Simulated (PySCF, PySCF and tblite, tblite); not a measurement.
# C4H3F3OS: telling isomers apart by computed NMR

Can the signals of one isomer of C4H3F3OS be assigned among several candidates?

Programs: PySCF 2.14.0 with density-fitted response routines of our own, and tblite 0.8.0. All values are computed, except where a source is named. Atoms count from 0 throughout.

## 1. The molecule as given

12 atoms, charge 0, multiplicity 1; geometry from: MMFF94s geometry. This is the first candidate.

Bonds of the start (Å): C0–C1 1.35, C0–H10 1.09, C0–H9 1.08, C1–C2 1.47, C1–S4 1.72, C2–H11 1.11, C2–O3 1.22, C5–F6 1.35, C5–F7 1.34, C5–F8 1.36, S4–C5 1.80.

## 2. GFN2-xTB relaxation, isomer A, conformer 1

Job settings and geometry (Å):

```
{"job": {"xc": "GFN2-xTB", "basis": "xTB", "kind": "relax"}, "charge": 0, "multiplicity": 1}
C      0.042300    -1.188800     1.544400
C     -0.229900    -0.134400     0.741600
C     -1.578300     0.020700     0.167800
O     -2.450700    -0.838300     0.201200
S      0.953000     1.079100     0.443400
C      1.149300     0.871900    -1.335900
F      1.506600    -0.390200    -1.657200
F      0.014100     1.162900    -1.990100
F      2.117800     1.692800    -1.814700
H      0.997800    -1.333300     2.017500
H     -0.729300    -1.937700     1.750100
H     -1.791500     0.994500    -0.312500
```

Started as:

```
OMP_NUM_THREADS=1 python ens_run.py task.json out
```

This one command runs the whole study; its stages follow in the order run.

Standard output:

```text
step      E/eV     max force
  0    -858.02592    2.332
  1    -858.11649    2.299
  2    -858.15605    0.665
  3    -858.16035    0.338
  4    -858.16280    0.135
  5    -858.16434    0.086
  6    -858.16499    0.067
  7    -858.16541    0.074
  8    -858.16591    0.068
  9    -858.16632    0.061
 10    -858.16666    0.049
 11    -858.16694    0.044
 12    -858.16719    0.040
 13    -858.16719    0.040
 14    -858.16730    0.037
 15    -858.16751    0.042
 16    -858.16760    0.034
 17    -858.16768    0.031
 18    -858.16777    0.027
 19    -858.16789    0.030
 20    -858.16797    0.033
 21    -858.16807    0.034
 22    -858.16821    0.038
 23    -858.16842    0.047
 24    -858.16866    0.048
 25    -858.16887    0.037
 26    -858.16900    0.026
 27    -858.16908    0.024
 28    -858.16915    0.026
 29    -858.16923    0.035
 30    -858.16936    0.045
 31    -858.16951    0.041
 32    -858.16965    0.028
 33    -858.16974    0.025
 34    -858.16981    0.032
 35    -858.16990    0.037
 36    -858.17000    0.038
 37    -858.17011    0.027
 38    -858.17019    0.024
 39    -858.17025    0.022
 40    -858.17029    0.019
 41    -858.17032    0.013
 42    -858.17035    0.011
 43    -858.17037    0.013
 44    -858.17040    0.018
 45    -858.17044    0.018
 46    -858.17047    0.014
 47    -858.17049    0.011
 48    -858.17050    0.009
 49    -858.17052    0.010
 50    -858.17053    0.012
 51    -858.17055    0.012
 52    -858.17056    0.010
 53    -858.17057    0.010
 54    -858.17058    0.009
 55    -858.17059    0.007
 56    -858.17059    0.010
 57    -858.17061    0.012
 58    -858.17062    0.011
 59    -858.17063    0.009
 60    -858.17064    0.007
 61    -858.17065    0.008
 62    -858.17066    0.009
 63    -858.17067    0.010
 64    -858.17068    0.010
 65    -858.17069    0.008
 66    -858.17069    0.007
 67    -858.17070    0.006
 68    -858.17071    0.006
 69    -858.17071    0.009
 70    -858.17073    0.011
 71    -858.17074    0.010
 72    -858.17076    0.012
 73    -858.17078    0.014
 74    -858.17081    0.018
 75    -858.17085    0.020
 76    -858.17089    0.018
 77    -858.17092    0.013
 78    -858.17093    0.009
 79    -858.17094    0.009
 80    -858.17095    0.009
 81    -858.17096    0.013
 82    -858.17097    0.011
 83    -858.17099    0.012
 84    -858.17102    0.013
 85    -858.17104    0.019
 86    -858.17106    0.009
 87    -858.17106    0.006
 88    -858.17107    0.005
 89    -858.17107    0.005
 90    -858.17108    0.005
 91    -858.17108    0.008
 92    -858.17109    0.012
 93    -858.17111    0.016
 94    -858.17115    0.022
 95    -858.17122    0.029
 96    -858.17133    0.031
 97    -858.17143    0.027
 98    -858.17151    0.033
 99    -858.17155    0.044
100    -858.17163    0.044
101    -858.17172    0.041
102    -858.17184    0.036
103    -858.17194    0.031
104    -858.17202    0.025
105    -858.17210    0.024
106    -858.17213    0.029
107    -858.17215    0.042
108    -858.17220    0.011
109    -858.17222    0.013
110    -858.17226    0.019
111    -858.17227    0.015
112    -858.17230    0.009
113    -858.17232    0.009
114    -858.17234    0.026
115    -858.17238    0.021
116    -858.17239    0.049
117    -858.17250    0.028
118    -858.17264    0.039
119    -858.17273    0.068
120    -858.17270    0.069
121    -858.17291    0.061
122    -858.17307    0.051
123    -858.17322    0.036
124    -858.17353    0.114
125    -858.17390    0.061
126    -858.17412    0.039
127    -858.17425    0.041
128    -858.17434    0.024
129    -858.17437    0.039
130    -858.17445    0.030
131    -858.17452    0.024
132    -858.17464    0.030
133    -858.17470    0.030
134    -858.17481    0.042
135    -858.17490    0.083
136    -858.17503    0.065
137    -858.17516    0.042
138    -858.17530    0.034
139    -858.17542    0.048
140    -858.17559    0.032
141    -858.17577    0.061
142    -858.17602    0.042
143    -858.17611    0.107
144    -858.17641    0.033
145    -858.17655    0.065
146    -858.17671    0.042
147    -858.17689    0.077
148    -858.17718    0.072
149    -858.17767    0.112
150    -858.17797    0.070
151    -858.17858    0.098
152    -858.17911    0.082
153    -858.17982    0.109
154    -858.18075    0.087
155    -858.17973    0.325
156    -858.18192    0.121
157    -858.18254    0.056
158    -858.18309    0.178
159    -858.18378    0.087
160    -858.18468    0.050
161    -858.18415    0.189
162    -858.18597    0.062
163    -858.18654    0.051
164    -858.18583    0.215
165    -858.18779    0.083
166    -858.18825    0.051
167    -858.18907    0.102
168    -858.18979    0.065
169    -858.19050    0.057
170    -858.19151    0.055
171    -858.19176    0.060
172    -858.19194    0.050
173    -858.19210    0.029
174    -858.19223    0.030
175    -858.19241    0.034
176    -858.19259    0.030
177    -858.19273    0.042
178    -858.19282    0.037
179    -858.19287    0.042
180    -858.19292    0.039
181    -858.19302    0.036
182    -858.19317    0.033
183    -858.19336    0.033
184    -858.19359    0.035
185    -858.19380    0.034
186    -858.19376    0.082
187    -858.19376    0.111
188    -858.19409    0.087
189    -858.19422    0.039
190    -858.19434    0.029
191    -858.19440    0.049
192    -858.19451    0.023
193    -858.19458    0.015
194    -858.19466    0.011
195    -858.19469    0.015
196    -858.19473    0.015
197    -858.19477    0.012
198    -858.19479    0.011
199    -858.19480    0.008
200    -858.19481    0.010
201    -858.19482    0.007
202    -858.19482    0.007
203    -858.19483    0.005
204    -858.19483    0.007
205    -858.19483    0.006
206    -858.19484    0.007
207    -858.19484    0.006
208    -858.19484    0.006
209    -858.19485    0.009
210    -858.19485    0.008
211    -858.19486    0.006
212    -858.19487    0.007
213    -858.19487    0.006
214    -858.19488    0.008
215    -858.19488    0.005
216    -858.19489    0.004
```

Relaxing gained 0.169 eV and moved the atoms by 1.27 Å on average (rms).

GFN2-xTB relaxation, isomer A, conformer 2:

Job settings and geometry (Å):

```
{"job": {"xc": "GFN2-xTB", "basis": "xTB", "kind": "relax"}, "charge": 0, "multiplicity": 1}
C     -1.504100     0.803000    -1.162600
C     -0.651500     0.496300    -0.198500
C     -1.104700    -0.383500     0.929200
O     -0.432000    -0.653600     1.893800
S      0.956900     1.125600    -0.167300
C      1.934800    -0.331300     0.188900
F      3.131000    -0.252000    -0.463000
F      2.233500    -0.445900     1.510100
F      1.353500    -1.478800    -0.227100
H     -1.233800     1.455600    -1.980500
H     -2.535000     0.430400    -1.176300
H     -2.147400    -0.766400     0.827300
```

Standard output:

```text
step      E/eV     max force
  0    -858.00321    1.861
  1    -858.11160    1.049
  2    -858.12312    1.045
  3    -858.13336    0.219
  4    -858.13547    0.167
  5    -858.13796    0.143
  6    -858.13924    0.071
  7    -858.13976    0.077
  8    -858.14057    0.089
  9    -858.14109    0.073
 10    -858.14138    0.039
 11    -858.14138    0.039
 12    -858.14148    0.038
 13    -858.14174    0.037
 14    -858.14190    0.055
 15    -858.14212    0.050
 16    -858.14230    0.038
 17    -858.14250    0.036
 18    -858.14266    0.034
 19    -858.14283    0.044
 20    -858.14304    0.042
 21    -858.14328    0.048
 22    -858.14350    0.043
 23    -858.14365    0.026
 24    -858.14375    0.023
 25    -858.14383    0.026
 26    -858.14392    0.029
 27    -858.14405    0.036
 28    -858.14423    0.048
 29    -858.14448    0.051
 30    -858.14472    0.038
 31    -858.14489    0.028
 32    -858.14499    0.022
 33    -858.14505    0.017
 34    -858.14509    0.016
 35    -858.14511    0.013
 36    -858.14514    0.016
 37    -858.14516    0.014
 38    -858.14519    0.015
 39    -858.14521    0.015
 40    -858.14523    0.013
 41    -858.14525    0.013
 42    -858.14527    0.013
 43    -858.14528    0.010
 44    -858.14529    0.007
 45    -858.14530    0.004
```

Gain 0.142 eV; displacement 0.06 Å root mean square.

## 3. Shieldings, isomer A, conformer 1: PBE0/pcSseg-1

Job settings and geometry (Å):

```
{"job": {"xc": "PBE0", "basis": "pcSseg-1", "kind": "nmr", "pop": true}, "charge": 0, "multiplicity": 1}
C     -0.097305    -1.241596     0.522404
C     -0.672252    -0.053119     0.357730
C     -2.007317     0.244782     0.926803
O     -2.656304    -0.535172     1.563092
S     -0.026232     1.356390    -0.514767
C      1.578917     0.731815    -1.131816
F      2.400073     0.371867    -0.145256
F      1.440344    -0.324229    -1.933208
F      2.175444     1.691136    -1.825361
H      0.865344    -1.529068     0.142487
H     -0.641484    -1.983829     1.085022
H     -2.358029     1.270339     0.708626
```

Standard output:

```text
coarse grid: 12176 points
cycle   1  E = -926.0544289081  dE =  1.648e+00  |g| = 1.158e+00  |ddm| = 3.339e+00
cycle   2  E = -925.3941422530  dE =  6.603e-01  |g| = 2.225e+00  |ddm| = 3.235e+00
cycle   3  E = -926.2862128060  dE = -8.921e-01  |g| = 3.042e-01  |ddm| = 2.719e+00
cycle   4  E = -926.3022314599  dE = -1.602e-02  |g| = 1.154e-01  |ddm| = 3.270e-01
cycle   5  E = -926.3045432539  dE = -2.312e-03  |g| = 1.929e-02  |ddm| = 9.577e-02
cycle   6  E = -926.3046252034  dE = -8.195e-05  |g| = 6.456e-03  |ddm| = 2.713e-02
cycle   7  E = -926.3046327588  dE = -7.555e-06  |g| = 2.227e-03  |ddm| = 5.664e-03
final grid: 118720 points
cycle   8  E = -926.3905119869  dE = -1.462e-05  |g| = 1.447e-02  |ddm| = 2.594e-02
cycle   9  E = -926.3903946894  dE =  1.173e-04  |g| = 2.842e-02  |ddm| = 3.512e-02
cycle  10  E = -926.3905528445  dE = -1.582e-04  |g| = 2.278e-03  |ddm| = 2.494e-02
cycle  11  E = -926.3905538559  dE = -1.011e-06  |g| = 3.794e-04  |ddm| = 2.320e-03
cycle  12  E = -926.3905538812  dE = -2.535e-08  |g| = 2.395e-04  |ddm| = 6.209e-04
cycle  13  E = -926.3905538954  dE = -1.418e-08  |g| = 4.628e-05  |ddm| = 2.136e-04
cycle  14  E = -926.3905538958  dE = -4.025e-10  |g| = 1.301e-05  |ddm| = 5.306e-05
converged SCF energy = -926.3905538958

GIAO shielding tensors (ppm)
atom      isotropic    diamagn.    paramagn.     s11        s22        s33       span
  0 C       58.796     254.490    -195.694    -44.256     41.311    179.332    223.589
  1 C       44.265     266.334    -222.069    -59.285     71.335    120.744    180.029
  2 C       -0.913     243.737    -244.650    -92.393     -1.288     90.942    183.334
  3 O     -331.750     396.757    -728.507   -955.074   -424.223    384.047   1339.120
  4 S      325.598    1055.828    -730.230    127.465    312.850    536.479    409.014
  5 C       45.512     245.268    -199.755     35.223     47.590     53.725     18.503
  6 F      222.039     475.628    -253.590    143.664    202.831    319.621    175.956
  7 F      222.985     475.606    -252.621    143.917    204.495    320.544    176.628
  8 F      228.293     468.485    -240.192    161.864    202.542    320.474    158.610
  9 H       25.529      32.332      -6.803     22.783     23.013     30.792      8.009
 10 H       24.642      30.729      -6.087     22.891     22.991     28.045      5.153
 11 H       22.439      27.008      -4.569     19.675     21.351     26.290      6.615
```

Run time: 34 s. Hardware: 1 thread of Intel Xeon Platinum 8375C at 2.90GHz, shared host; peak memory 1 GiB.

Key values: HOMO -7.60 eV, LUMO -2.42 eV; dipole 0.97 D.

The fields below are evaluated on a grid from the run's orbitals.

Frontier orbitals at PBE0/pcSseg-1, with the share of their density that lies nearest to each atom:

```tsv
orbital	energy (eV)	lies on
HOMO	-7.60	S4 50 %; C0 23 %; C1 13 %
LUMO	-2.42	C0, C2 about 23 % each; O3 21 %; C1 12 %
```

ELF in a plane through or near 10 of the atoms.

Ten even steps from ' ' (0.00) to '@' (1.00):
```
                                                        
                                                        
                                                        
                    ..==++++--    ..####::              
            ....    --##%%%%**..  ##@@@@%%--            
        ..--****::  ==%%%%%%##::  @@@@@@%%::            
        --##%%%%==  ======::++::  @@@@@@++              
      ..++%%..++**--**--%%**++--..**####--::--==::      
      ..**%%####++..%%%%--**@@++##%%%%::%%##%%%%++      
        --==----..##++**--******--@@++##====%%%%==      
              ..--==--..  ::**----==::++%%**%%##--      
                ......    --##%%##::  --%%%%%%++..      
                        @@@@==##++%%++  ::====..        
                      ++@@@@@@==@@@@@@--                
                      %%@@@@%%++@@@@@@%%                
                      ##@@@@==::##@@@@**                
                        --::    ::++==                  
                                                        
                                                        
                                                        
```
The map spans 11.5 Å across and 8.9 Å up, centred on the molecule. Atoms in the plane (x, y in Å): C0 (0.6, -1.2), C1 (0.8, 0.1), C2 (2.1, 0.7), O3 (3.1, 0.1), S4 (-0.5, 1.3), C5 (-2.0, 0.3), F8 (-3.1, 1.1), H9 (-0.3, -1.7), H10 (1.5, -1.8), H11 (2.1, 1.8).

On the surface of density 0.002 e/bohr³ the electrostatic potential runs from -1.25 V near O3 to 1.28 V near H11.

## 4. Shieldings, isomer A, conformer 2: PBE0/pcSseg-1

Job settings and geometry (Å):

```
{"job": {"xc": "PBE0", "basis": "pcSseg-1", "kind": "nmr", "pop": false}, "charge": 0, "multiplicity": 1}
C     -1.523554     0.816665    -1.178379
C     -0.685659     0.463280    -0.205227
C     -1.088935    -0.397114     0.923255
O     -0.443323    -0.581936     1.914471
S      0.955196     1.159699    -0.150857
C      1.948216    -0.347393     0.215016
F      3.075416    -0.284076    -0.495721
F      2.295412    -0.456033     1.487200
F      1.316052    -1.461741    -0.146797
H     -1.222911     1.479345    -1.970899
H     -2.541669     0.465065    -1.187263
H     -2.083043    -0.856447     0.769172
```

Standard output:

```text
coarse grid: 12176 points
cycle   1  E = -926.0620756954  dE =  1.635e+00  |g| = 1.145e+00  |ddm| = 3.362e+00
cycle   2  E = -925.4938327163  dE =  5.682e-01  |g| = 2.121e+00  |ddm| = 2.843e+00
cycle   3  E = -926.2902498029  dE = -7.964e-01  |g| = 2.803e-01  |ddm| = 2.289e+00
cycle   4  E = -926.3034142457  dE = -1.316e-02  |g| = 1.124e-01  |ddm| = 3.065e-01
cycle   5  E = -926.3057297169  dE = -2.315e-03  |g| = 1.819e-02  |ddm| = 1.201e-01
cycle   6  E = -926.3057930721  dE = -6.336e-05  |g| = 9.062e-03  |ddm| = 2.499e-02
cycle   7  E = -926.3058125696  dE = -1.950e-05  |g| = 2.306e-03  |ddm| = 9.862e-03
cycle   8  E = -926.3058136500  dE = -1.080e-06  |g| = 5.758e-04  |ddm| = 2.598e-03
final grid: 118720 points
cycle   9  E = -926.3912812884  dE = -3.030e-05  |g| = 1.234e-02  |ddm| = 2.569e-02
cycle  10  E = -926.3911992924  dE =  8.200e-05  |g| = 2.395e-02  |ddm| = 2.916e-02
cycle  11  E = -926.3913100532  dE = -1.108e-04  |g| = 2.502e-03  |ddm| = 2.169e-02
cycle  12  E = -926.3913112718  dE = -1.219e-06  |g| = 2.875e-04  |ddm| = 2.337e-03
cycle  13  E = -926.3913112853  dE = -1.344e-08  |g| = 1.267e-04  |ddm| = 3.700e-04
cycle  14  E = -926.3913112878  dE = -2.512e-09  |g| = 3.591e-05  |ddm| = 1.122e-04
cycle  15  E = -926.3913112881  dE = -3.163e-10  |g| = 8.861e-06  |ddm| = 5.863e-05
converged SCF energy = -926.3913112881

GIAO shielding tensors (ppm)
atom      isotropic    diamagn.    paramagn.     s11        s22        s33       span
  0 C       43.638     252.625    -208.986    -74.466     42.180    163.201    237.667
  1 C       33.728     265.935    -232.207    -63.545     44.436    120.293    183.839
  2 C       -4.195     245.044    -249.239    -95.865     -2.119     85.397    181.262
  3 O     -364.554     400.497    -765.051  -1011.169   -431.479    348.986   1360.156
  4 S      346.961    1055.734    -708.773    131.582    297.093    612.209    480.627
  5 C       47.009     243.096    -196.087     33.396     53.480     54.151     20.755
  6 F      221.104     469.554    -248.451    149.395    193.927    319.989    170.595
  7 F      209.077     471.557    -262.480    139.356    178.023    309.854    170.498
  8 F      218.409     477.059    -258.650    153.369    196.652    305.207    151.838
  9 H       24.608      30.189      -5.582     20.374     23.661     29.789      9.416
 10 H       25.017      30.198      -5.181     21.068     24.903     29.081      8.013
 11 H       21.963      28.653      -6.689     20.120     21.537     24.233      4.114
```

Wall time 23 s (1 thread of Intel Xeon Platinum 8375C at 2.90GHz, shared host); peak memory 1 GiB.

Key values: HOMO -7.68 eV, LUMO -2.42 eV; dipole 4.18 D.

## 5. Averages, isomer A: properties at PBE0/pcSseg-1

Job settings and geometry (Å):

```
{"job": {"study": "conf", "smiles": "C=C(C=O)SC(F)(F)F", "search": {"seed": 7934, "n_embed": 200, "ff_keep": 26, "window": 2.5, "nmax": 4, "temps": [250, 298.15, 350], "t_ref": 298.15, "order": 0.001}, "level": {"nmr": {"xc": "PBE0", "basis": "pcSseg-1"}}, "kind": "conf"}, "charge": 0, "multiplicity": 1}
C     -1.523554     0.816665    -1.178379
C     -0.685659     0.463280    -0.205227
C     -1.088935    -0.397114     0.923255
O     -0.443323    -0.581936     1.914471
S      0.955196     1.159699    -0.150857
C      1.948216    -0.347393     0.215016
F      3.075416    -0.284076    -0.495721
F      2.295412    -0.456033     1.487200
F      1.316052    -1.461741    -0.146797
H     -1.222911     1.479345    -1.970899
H     -2.541669     0.465065    -1.187263
H     -2.083043    -0.856447     0.769172
```

Standard output:

```text
conformer  sym    E(xTB)   E(DFT)   G(298.15 K)  weight  dipole/D
    1     Cs      0.000    0.637    0.499   0.3010    0.973
    2     C1      1.144    0.000    0.000   0.6990    4.175

mean shielding (ppm) by class
class atoms           250 K   298.15 K      350 K
  0 C  0             47.507       48.2     48.784
  1 C  1             36.418     36.899     37.305
  2 C  2             -3.358     -3.208     -3.081
  3 O  3           -356.181   -354.681   -353.419
  4 S  4            341.508    340.532    339.709
  5 C  5             46.627     46.559     46.501
  6 F  6,7,8        218.301    218.678    218.995
  7 H  9             24.843     24.885     24.921
  8 H  10            24.921     24.904      24.89
  9 H  11            22.085     22.106     22.125
```

The search (ETKDG, MMFF94s, GFN2-xTB) embedded 200 structures, kept 2 distinct ones after the force field and 2 after xTB; 2 were carried on (window 2.5 kcal/mol at the search's own energies). Energies: PBE0/pcSseg-1 with D3(BJ).

The conformers at 298 K:

```tsv
no.	group	mirror pair	ΔE xTB	ΔE DFT	ΔG	weight (%)	μ (D)	S4–C1–C2–O3 (°)	C0–C1–S4–C5 (°)	A, B, C (GHz)
1	Cs	no	0.00	0.64	0.50	30.1	0.97	-180	1	3.26, 0.79, 0.72
2	C1	yes	1.14	0.00	0.00	69.9	4.17	6	-136	2.18, 1.20, 0.97
```

Energies in kcal/mol. ΔG holds xTB vibrations and rotation, symmetry numbers and mirror pairs.

Weights (%) by temperature:

```tsv
no.	250 K	298 K	350 K
2	74.5	69.9	66.1
1	25.5	30.1	33.9
```

How the weights hang on the way they are made:

```tsv
scheme	2	1	mean μ (D)
DFT free energy	70	30	3.21
DFT energy, symmetry counted	85	15	3.71
DFT energy alone	75	25	3.36
xTB energy, symmetry counted	22	78	1.69
xTB free energy	10	90	1.30
lowest conformer only	100	0	4.17
equal weights	50	50	2.57
conformers found from three starts alone	100	0	4.17
```

Shifts against references run at the same level (¹⁹F CFCl3 170.9, ¹⁷O H2O 336.1, ³³S CS2 504, ¹H TMS 31.72, ¹³C TMS 186.9 ppm of shielding), by class of atoms, at 298 K:

```tsv
atoms	environment	no. 2	no. 1	average
C2	aldehyde carbonyl carbon	191.1	187.8	190.1
C1	α carbon of a C=C–C=O unit	153.2	142.7	150.0
C5	CF3 carbon	139.9	141.4	140.4
C0	β carbon of a C=C–C=O unit	143.3	128.1	138.7
H11	hydrogen on an aldehyde carbonyl carbon	9.75	9.28	9.61
H9	hydrogen on a β carbon of a C=C–C=O unit	7.11	6.19	6.83
H10	hydrogen on a β carbon of a C=C–C=O unit	6.70	7.07	6.81
O3	aldehyde oxygen	700.6	667.8	690.8
S4	sulfide sulfur	157	178	163
F6, F7, F8	fluorine of an SCF3 group	-45.3	-53.5	-47.7
```

Effective distances for nuclear Overhauser effects, ⟨r⁻⁶⟩^(−1/6) over all pairs of two classes (Å): H9···H10 1.84; H10···H11 2.54; H9···H11 3.83.

(Part 1 of 4 ends here.)
